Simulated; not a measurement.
# MoS2 (1T (CdI2) bulk type): maximally localised Wannier functions, part 3 of 4

Aim: build maximally localised Wannier functions for MoS2 (1T (CdI2) bulk type) from several sets of trial orbitals, and check spreads and centres, and how well the models interpolate the bands. The runs, in order: PBE, anion s p, 6×6×4; PBE, anion s p, 6×6×2; PBE, anion s p, 12×12×4; PBE, anion p, 6×6×4; PBE, metal d and anion p, 6×6×4; PBE, metal d and anion p, disentangled, 6×6×4; PBE, metal d, 6×6×4; r2SCAN, anion s p, 6×6×4; r2SCAN, anion p, 6×6×4 (level, trial orbitals, Wannier mesh).

Plane waves, PAW; no spin polarisation. Earlier steps stand in the parts before.

### Step 7. PBE, metal d and anion p, disentangled, 6×6×4

input.yaml reads:

```yaml
crystal:
  lattice:
    - [3.2202374489, 0.0, 0.0]
    - [-1.6101187245, 2.788807437, 0.0]
    - [0.0, 0.0, 5.945026834]
  atoms:
    - { symbol: Mo, position: [0.0, 0.0, 0.0] }
    - { symbol: S, position: [0.3333333333, 0.6666666667, 0.2600310814] }
    - { symbol: S, position: [0.6666666667, 0.3333333333, 0.7399689186] }
kpoints:
  mp_grid: { grid: [9, 9, 4] }
  band_path:
    path:
      - [[0.0, 0.0, 0.0], [0.5, 5.974875388668e-17, 1.041579192494e-17], [0.3333333333333, 0.3333333333333, 8.927821649954e-18], [0.0, 0.0, 0.0], [1.394205189009e-34, -9.444961562572e-35, 0.5], [0.5, 5.941967697765e-17, 0.5], [0.3333333333333, 0.3333333333333, 0.5], [1.394205189009e-34, -9.444961562572e-35, 0.5]]
      - [[0.5, 5.941967697765e-17, 0.5], [0.5, 5.974875388668e-17, 1.041579192494e-17]]
      - [[0.3333333333333, 0.3333333333333, 0.5], [0.3333333333333, 0.3333333333333, 8.927821649954e-18]]
    npoints: 10
hamiltonian:
  xc: pbe
scf:
  occupations: { method: fermi_dirac, width: 0.02 }
  n_extra_bands: 11
output:
  forces: false
  stress: false
  eigenvalues: true
  wannier:
    kmesh: [6, 6, 4]
    projections: [{ species: Mo, l: d, shell: 4 }, { species: S, l: p, shell: 3 }]
    minimise: true
    write_hr: true
    conv_tol: 1.0e-08
    max_iter: 3000
    disentanglement: { window: [1.79, 20.79], frozen_window: [5.79, 12.79] }
```

On the command line:

```
$ dft run input.yaml --threads 4 --pin off --max-ram 3686MiB --backend cpu --events-out ev --progress --plain --runs-dir out
```

Standard output:

```text
Warning: RAYON_NUM_THREADS=4 ignored (pool sized by the plan → 4); use --threads N
scf.n_extra_bands = 11 over 13 filled bands (N_el = 26.0): the run solves 24 bands
Engine: dft, aarch64-unknown-linux-gnu
Pseudopotentials: kind: paw
Pseudopotential: Mo, paw, valence charge 14, recommended cutoff 420 eV (normal), Mo.paw
Pseudopotential: S, paw, valence charge 6, recommended cutoff 420 eV (normal), S.paw
Functional definition: PBE
  parameter kappa = 0.804
  parameter beta = 0.06672455060314922
  exchange = pbe_x(kappa = kappa, mu = beta*pi^2/3)
  correlation = pbe_c(beta = beta)
Crystal: 3 atoms, lattice volume = 53.390 Å³
Basis set: ecut = 420 eV, 1063 PW (Γ)
Bands: 24, of which v1, the nominal top of the filled ones, is band 13 counted from 1 (12 counted from 0)
Symmetry: 12 space group operations
Space group: P-3m1 (ITA 164), of the structure as read, at distance tolerance 3.8e-5 Å
k-points: 43 of 324
Non-local potential: Mo, projectors of the file, l = 0: 3, l = 1: 2, l = 2: 2, l = 3: 1
Non-local potential: S, projectors of the file, l = 0: 2, l = 1: 2, l = 2: 2
PAW form: soft (Blöchl's): semilocal exchange-correlation on the pseudo side does not see the compensation charge
PAW one-centre angular grid: Mo, 590 points (default); XC on 64 Gauss nodes
PAW one-centre angular grid: S, 110 points (default); XC on 64 Gauss nodes
Initial density: superposition of atomic densities (neutral atoms: chi_scale 0, normalization atom), corrected by the library's trained network
Initial wavefunctions: pseudopotential atomic-orbital guess
Functional: x = pbe(κ = 0.804, μ = 0.2195149727645171), c = pbe(β = 0.06672455060314922)
SCF iter   1: F=—  HF=-6761.950243 eV  |F-HF|=—  |Δ(HF+E_count)|=         —  Δρ=5.16e-3  dr2=1.73e-2  ethr=1.77e-3  ⟨swp⟩=6.1  Hψ=5579  notcnv=0  defer=27
preconditioner: auto → none  [insulator: Δε(μ)=0.101 eV  Ē_g=12.574 eV  σ=0.020 eV  W_gap=0.83  n_scr=10 (ndim 8)  ℏωp=21.6 eV  f_vac=0.008  D(μ)=0.66/eV (n_scr^D=2)  ε∞_Penn≈3.9]
SCF iter   2: F=—  HF=-6761.947514 eV  |F-HF|=—  |Δ(HF+E_count)|=   2.73e-3  Δρ=1.83e-3  dr2=1.18e-3  ethr=6.67e-5  ⟨swp⟩=2.1  Hψ=1666  notcnv=0  defer=212
SCF iter   3: F=—  HF=-6761.947649 eV  |F-HF|=—  |Δ(HF+E_count)|=   1.36e-4  Δρ=7.31e-4  dr2=3.09e-4  ethr=4.54e-6  ⟨swp⟩=2.0  Hψ=1190  notcnv=0  defer=212
SCF iter   4: F=—  HF=-6761.947727 eV  |F-HF|=—  |Δ(HF+E_count)|=   7.78e-5  Δρ=2.23e-4  dr2=1.61e-5  ethr=1.19e-6  ⟨swp⟩=1.7  Hψ=1007  notcnv=0  defer=212
SCF iter   5: F=—  HF=-6761.947744 eV  |F-HF|=—  |Δ(HF+E_count)|=   1.72e-5  Δρ=1.82e-5  dr2=1.84e-7  ethr=6.17e-8  ⟨swp⟩=2.1  Hψ=1127  notcnv=0  defer=212
SCF iter   6: F=-6761.947744 eV  HF=-6761.947745 eV  |F-HF|=2.80e-8  |Δ(HF+E_count)|=   5.29e-8  Δρ=4.78e-6  dr2=3.24e-8  ethr=3.85e-10  ⟨swp⟩=7.3  Hψ=3845  notcnv=0
SCF 1 converged in 6 iterations: F = -6761.947744 eV  dr2 = 3.24e-8
NSCF: frozen V_eff on 93 k-points
NSCF: frozen V_eff on 27 k-points
the Wannier pass solved 27 of the 144 points of its mesh, and has the states at the others by symmetry: states obtained by the crystal's operations at points that were solved too leave a residual of 2.28e-13 eV (read by the count's bands and the next), within 1.11e-5 eV
NSCF: frozen V_eff on 27 k-points
the Wannier pass solved 27 of the 144 points of its mesh, and has the states at the others by symmetry: states obtained by the crystal's operations at points that were solved too leave a residual of 4.32e-13 eV (read by the count's bands and the next), within 1.11e-5 eV
SCF converged after 6 iterations
Free energy (F): -6761.947744 eV
Harris-Foulkes:  -6761.947745 eV  (|F-HF|=2.80e-8)
Internal energy: -6761.946680 eV  (E = F + TS)
E sigma→0 (E₀):  -6761.947212 eV
Entropy (-TS):   -0.001064 eV (-0.355 meV/atom)
Fermi energy:    11.176068 eV
--- Per-component energies (eV) ---
  E_band       = -153.672282
  E_kinetic    = 655.195161
  E_local      = -1842.688452  (includes V_loc(G=0)·N_el)
  E_nonlocal   = 199.531996
  E_hartree    = 695.985037
  E_xc         = -377.958892
  E_vxc        = -404.291427  (∫ρ·V_xc dr)
  E_paw        = -4401.574030  (= ΣΔE_a)
  E_vpaw       = -153.396095  (= ΣTr[D̂ρ^β])
  E_aug_tail   = 0.000044  (compensation charges beyond the density's cutoff)
  E_ewald      = -1690.437544
  E_smearing   = -0.001064  (= −TS)
  E_closure    = -0.000000  (closes the sum)
  Σ components = -6761.947744   (vs F -6761.947744, Δ=0.00e0)
--- Band table (eV; the first three rows and the last of 43) ---
  k-point 0: bands = ["-50.6316", "-24.6716", "-24.6252", "-24.6252", "-3.8481", "-2.1603", "4.2003", "7.1049", "7.1049", "9.7673", "9.9965", "10.2011", "10.2011", "10.8548", "10.8548", "14.2252", "14.2252", "17.0682", "17.7264", "20.4996", "20.4996", "22.1895", "23.9909", "24.1333"]
  k-point 1: bands = ["-50.6316", "-24.6717", "-24.6252", "-24.6252", "-3.6990", "-2.4185", "4.7044", "7.1164", "7.1164", "8.3338", "10.1935", "10.1935", "10.7744", "10.7744", "10.9501", "14.3927", "14.3927", "17.1122", "18.3902", "20.6161", "20.6161", "21.4925", "23.4258", "23.4258"]
  k-point 2: bands = ["-50.6316", "-24.6717", "-24.6252", "-24.6252", "-3.4672", "-2.7516", "5.4636", "7.1281", "7.1281", "7.2438", "10.1863", "10.1863", "10.6983", "10.6983", "11.2950", "14.5622", "14.5622", "17.2925", "18.9607", "20.7024", "20.7024", "21.6156", "22.0458", "23.0986"]
  k-point 42: bands = ["-50.5953", "-24.8558", "-24.8558", "-24.5962", "-1.6530", "-1.6530", "5.5264", "5.5264", "6.0060", "7.1659", "7.3223", "7.3223", "11.3909", "11.3909", "11.8029", "14.9745", "14.9745", "18.8673", "18.9167", "18.9167", "19.7233", "22.2705", "22.2705", "22.8297"]
Wannier search: line search 1 of at most 3000: gauge-dependent spread (as the search counts it) 0.7622363 Å², largest recent change 2.7e-1 Å² and fall left 2.2e-4 Å² against conv_tol 1.0e-8 Å², 0 stops escaped
WARN: <dir> 500 periodic images of 500 elements of H(R) lie 4.88e-4 to 1.95e-3 Å beyond their element's nearest image, near the 9.77e-4 Å window within which an element is shared among its images; whether they share it moves the interpolated H(k) by 9.8e-3 eV (Frobenius norm, root mean square over the Brillouin zone); at the model's own mesh points H(k) does not change
```

It took 4.6 s on 4 threads of Arm Neoverse V2, shared host; peak memory 0.36 GiB.

The windows are typed on the program's own energy scale, on which the last band filled by count tops at 11.79 eV (the bands overlap, so it is not filled everywhere).

The head of wannier.spreads.toml:

```toml
omega_i_ang2 = 16.118535282749335
omega_d_ang2 = 0.0009094699463885764
omega_od_ang2 = 0.7408747527177282
omega_total_ang2 = 16.86031950541345
least_projectability = 0.4480378530220805
b_vectors_match_mmn = true
n_iter = 68
converged = true
rejected_fitted_steps = 0
dis_converged = true
dis_n_iter = 84
dis_n_moved = 0
dis_level_miss = 0.0017771775895699107
```

The functions (centres in Å, on-site energies from the highest level of the last filled band):

```tsv
n	x	y	z	spread (Å²)	on-site (eV)	nearest atoms	distance (Å)
1	0.000	0.000	0.000	1.412	-1.622	Mo1	0.00
2	0.000	0.000	0.000	1.588	-0.082	Mo1	0.00
3	0.000	0.000	0.000	1.589	-0.081	Mo1	0.00
4	0.000	0.000	0.000	1.412	-1.621	Mo1	0.00
5	0.000	0.000	0.000	1.411	-1.631	Mo1	0.00
6	0.002	1.861	1.633	1.607	-3.340	S2	0.09
7	-0.003	1.861	1.506	1.559	-3.161	S2	0.04
8	0.000	1.855	1.506	1.559	-3.161	S2	0.04
9	1.612	0.928	4.312	1.607	-3.340	S3	0.09
10	1.608	0.927	4.439	1.559	-3.161	S3	0.04
11	1.611	0.934	4.439	1.559	-3.162	S3	0.04
```

The largest hoppings ⟨m, 0|H|n, R⟩, one of each Hermitian pair (signs follow the phases of the functions):

```tsv
m	n	R	distance (Å)	t (eV)
11	3	1 1 1	2.39	-1.564
3	8	0 0 0	2.39	1.521
7	2	0 1 0	2.39	1.486
10	3	0 0 1	2.39	-1.182
11	2	1 0 1	2.39	1.158
10	2	1 0 1	2.39	-1.133
9	3	1 1 1	2.48	-1.106
3	6	0 0 0	2.48	1.101
6	2	0 1 0	2.48	1.088
10	2	0 0 1	2.39	-1.073
9	2	1 0 1	2.47	-1.041
7	3	1 1 0	2.39	1.016
8	2	1 1 0	2.39	0.985
4	4	1 0 0	3.22	-0.816
```

Interpolated bands at the corners of the path, eV from the highest level of the last filled band (the lowest 3 left out):

```tsv
point	e4	e5	e6	e7	e8	e9	e10	e11
Γ	-2.03	-1.80	-1.59	-1.59	-0.94	-0.94	2.43	2.43
M	-4.73	-4.09	-2.53	-2.30	0.32	1.08	3.10	3.69
K	-4.56	-4.56	-3.98	-0.01	0.31	0.31	2.11	2.11
Γ	-2.03	-1.80	-1.59	-1.59	-0.94	-0.94	2.43	2.43
A	-4.55	-1.61	-1.61	-1.09	-1.09	-0.50	2.77	2.77
L	-4.85	-2.87	-2.82	-2.20	0.31	1.10	2.48	4.29
H	-4.63	-4.47	-4.47	-0.40	-0.40	0.01	3.22	3.22
A	-4.55	-1.61	-1.61	-1.09	-1.09	-0.50	2.77	2.77
L	-4.85	-2.87	-2.82	-2.20	0.31	1.10	2.48	4.29
M	-4.73	-4.09	-2.53	-2.30	0.32	1.08	3.10	3.69
H	-4.63	-4.47	-4.47	-0.40	-0.40	0.01	3.22	3.22
K	-4.56	-4.56	-3.98	-0.01	0.31	0.31	2.11	2.11
```

Along the path each interpolated band stays within 0.04, 0.02, 0.01, 0.02, 0.02, 0.01, 0.01, 0.02, 0.04, 0.17, 0.65 eV of the nearest computed level, from the lowest band up; bands outside the frozen window needn't match, and between the mesh's points a coarse mesh lets the others stray too.

[end of part 3 of 4]
